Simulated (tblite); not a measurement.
# CH4GaNO (SMILES O/C=[N]\[GaH2]) at GFN2-xTB

What is the vertical singlet–triplet gap of CH4GaNO at GFN2-xTB? 

The results are computed with tblite 0.8.0.

31 further runs of the same task are left out: 31 set aside as unsound or not needed.

### Step 1. The structure to begin with

CH4GaNO: 8 atoms, total charge 0, spin state singlet. As SMILES, `O/C=[N]\[GaH2]`. The shape comes from GFN2-xTB, which is rough for such elements, and wasn't checked as a minimum. This is one conformer, not always the lowest.

Bond lengths: O1–C2 1.333 Å, C2–N3 1.253 Å, N3–Ga4 1.840 Å, O1–H5 0.973 Å, C2–H6 1.093 Å, Ga4–H7 1.545 Å, Ga4–H8 1.587 Å. Angles: O1–C2–N3 127.8°, C2–N3–Ga4 138.9°, O1–C2–H6 109.9°, N3–C2–H6 122.3°, C2–O1–H5 110.2°, N3–Ga4–H7 112.1°, N3–Ga4–H8 127.7°, H7–Ga4–H8 120.1°.

### Step 2. Energy and gradient at GFN2-xTB

The input, start.xyz:

```xyz
8

O      0.430160     1.867200    -0.195400
C      0.909110     0.863410     0.540070
N      0.512890    -0.325320     0.566960
Ga    -0.756070    -1.382460    -0.243290
H     -0.305110     1.555640    -0.752140
H      1.736740     1.217710     1.160490
H     -0.776180    -2.814180     0.336480
H     -1.751540    -0.981990    -1.413160
```

The input, calc.py:

```python
import json
import numpy as np
from tblite.interface import Calculator
from tblite.interface import symbols_to_numbers

symbols = list(map(str, np.loadtxt("start.xyz", skiprows=2, usecols=0, dtype=str, ndmin=1)))
numbers = np.array(symbols_to_numbers(symbols))
positions = np.loadtxt("start.xyz", skiprows=2, usecols=(1, 2, 3), ndmin=2) / 0.529177210903

tb = Calculator("GFN2-xTB", numbers, positions, charge=0, uhf=0)
tb.set("accuracy", 0.1)
tb.add("spin-polarization", 1.0)
sp = tb.singlepoint()

print(f"Total energy: {sp.get('energy') * 27.211386:.8f} eV")
eps = np.atleast_2d(sp.get("orbital-energies")) * 27.211386
occ = np.atleast_2d(sp.get("orbital-occupations"))
filled = occ.sum(axis=0) if eps.shape[0] == 1 else occ[0]
homo = np.nonzero(filled > 0.5)[0].max()
print("  MO   occupation   energy/eV")
for i in range(max(0, homo - 4), min(eps.shape[1], homo + 5)):
    print(f"{i + 1:4d} {filled[i]:10.4f} {eps[0, i]:12.4f}")
mu = sp.get("dipole") * 2.541746
print(f"dipole: {np.linalg.norm(mu):.4f} D, components " + " ".join(f"{c:.4f}" for c in mu))
q = sp.get("charges")
g = sp.get("gradient")
print("atom     charge      dE/dx        dE/dy        dE/dz   (Eh/bohr)")
for i, s in enumerate(symbols):
    print(f"{s:<2}{i + 1:<3} {q[i]:9.4f} {g[i, 0]:12.7f} {g[i, 1]:12.7f} {g[i, 2]:12.7f}")
print(f"gradient norm {np.linalg.norm(g):.6f} Eh/bohr")
out = {k: np.asarray(sp.get(k)).tolist() for k in ("energy", "gradient", "charges", "dipole", "orbital-energies", "orbital-occupations")}
out.update(symbols=symbols, positions=(positions * 0.529177210903).tolist())
json.dump(out, open("results.json", "w"))
```

Command:

```sh
$ python calc.py
```

Log:

```text
------------------------------------------------------------
  cycle        total energy    energy error   density error
------------------------------------------------------------
      1     -12.09686706330  -1.2203139E+01   4.4382053E-01
      2     -12.29934104759  -2.0247398E-01   2.7567716E-01
      3     -12.26933352761   3.0007520E-02   1.3856114E-01
      4     -12.33146880854  -6.2135281E-02   2.9869664E-02
      5     -12.33583800733  -4.3691988E-03   5.9431045E-03
      6     -12.33590431271  -6.6305379E-05   2.8567396E-03
      7     -12.33592878540  -2.4472689E-05   9.6499610E-04
      8     -12.33593042181  -1.6364096E-06   3.1657078E-04
      9     -12.33593047846  -5.6650794E-08   1.7355976E-04
     10     -12.33593051816  -3.9697808E-08   2.6520162E-05
     11     -12.33593052204  -3.8824215E-09   1.0803342E-05
     12     -12.33593052294  -9.0059693E-10   2.3707940E-06
     13     -12.33593052297  -2.2902569E-11   8.3149226E-07
------------------------------------------------------------

 total:                                   0.013 sec
Total energy: -335.67776713 eV
  MO   occupation   energy/eV
   7     1.0000     -14.2681
   8     1.0000     -12.4949
   9     1.0000     -12.1932
  10     1.0000     -11.5801
  11     1.0000     -10.4933
  12     0.0000      -6.9193
  13     0.0000      -6.1499
  14     0.0000      -4.5862
  15     0.0000      -3.0218
dipole: 1.5467 D, components -0.6709 1.0186 -0.9511
atom     charge      dE/dx        dE/dy        dE/dz   (Eh/bohr)
O 1     -0.3505   -0.0001525    0.0000447    0.0000474
C 2      0.2330    0.0001244   -0.0004308   -0.0000065
N 3     -0.3041   -0.0003202    0.0002283   -0.0002652
Ga4      0.1524    0.0003206   -0.0000137    0.0002379
H 5      0.3256    0.0000875   -0.0000502    0.0001421
H 6      0.0667   -0.0000216    0.0000814   -0.0000790
H 7     -0.0450   -0.0000545    0.0000664    0.0000541
H 8     -0.0780    0.0000163    0.0000740   -0.0001309
gradient norm 0.000831 Eh/bohr
```

It took 0.42 s on 1 thread of Intel Xeon at 2.50GHz (Skylake/Cascade Lake), shared host.

### Step 3. The triplet

The input, job.py:

```python
import json
import numpy as np
from ase import Atoms
from tblite.ase import TBLite
from ase.units import kcal, mol as mol_
from ase.units import Debye

mol = Atoms(
    symbols=["O", "C", "N", "Ga", "H", "H", "H", "H"],
    positions=[
        [0.430160, 1.867200, -0.195400],
        [0.909110, 0.863410, 0.540070],
        [0.512890, -0.325320, 0.566960],
        [-0.756070, -1.382460, -0.243290],
        [-0.305110, 1.555640, -0.752140],
        [1.736740, 1.217710, 1.160490],
        [-0.776180, -2.814180, 0.336480],
        [-1.751540, -0.981990, -1.413160],
    ],
)
start = mol.get_positions()

mol.calc = TBLite(
    method="GFN2-xTB",
    multiplicity=3,
    accuracy=0.1,
    spin_polarization=1.0,
    verbosity=0,
)
print(f"Potential energy: {mol.get_potential_energy() / (kcal / mol_):.6f} kcal/mol")
print(f"Dipole: {np.linalg.norm(mol.get_dipole_moment()) / Debye:.4f} D")
for a, q in zip(mol, mol.get_charges()):
    print(f"{a.symbol}{a.index + 1} {q:+.4f}")
print("Forces (eV/angstrom):")
for a, F in zip(mol, mol.get_forces()):
    print(f"{a.symbol:<2} {F[0]:11.6f} {F[1]:11.6f} {F[2]:11.6f}")
json.dump(dict(energy=mol.get_potential_energy(), forces=mol.get_forces().tolist(), dipole=mol.get_dipole_moment().tolist(), charges=mol.get_charges().tolist(),
               symbols=mol.get_chemical_symbols(), start=start.tolist(), final=mol.positions.tolist()), open("results.json", "w"))
```

Command:

```sh
$ python job.py
```

Log:

```text
Potential energy: -7648.723497 kcal/mol
Dipole: 1.2928 D
O1 -0.3649
C2 +0.1100
N3 -0.1579
Ga4 +0.0200
H5 +0.3137
H6 +0.1013
H7 -0.0158
H8 -0.0065
Forces (eV/angstrom):
O    -1.076132    1.725386   -1.493900
C     2.568463    2.882545    1.354932
N    -2.115776   -4.226577   -0.413449
Ga    0.270576   -0.535743    0.146033
H     0.147131    0.026874    0.120982
H    -0.005422   -0.274160    0.045966
H    -0.007211    0.142021    0.014172
H     0.218372    0.259654    0.225264
```

Wall time 0.57 s (1 thread of Intel Xeon at 2.50GHz (Skylake/Cascade Lake), shared host).

### Step 4. Results

Level: GFN2-xTB.

| quantity | value |
| --- | --- |
| singlet: total energy | -12.33593 Eh |
| singlet: dipole moment | 1.55 D |
| singlet: HOMO energy | -10.49 eV |
| singlet: LUMO energy | -6.92 eV |
| singlet: HOMO–LUMO gap | 3.57 eV |
| singlet: largest force on an atom | 0.024 eV/Å |
| triplet: total energy | -12.18902 Eh |
| triplet: dipole moment | 1.29 D |
| triplet: largest force on an atom | 4.745 eV/Å |
| vertical energy of the triplet above the singlet | 3.998 eV |

At this shape the triplet lies 4.00 eV (386 kJ/mol) above the singlet. Mulliken charges (singlet) run from -0.35 on O1 to +0.33 on H5.
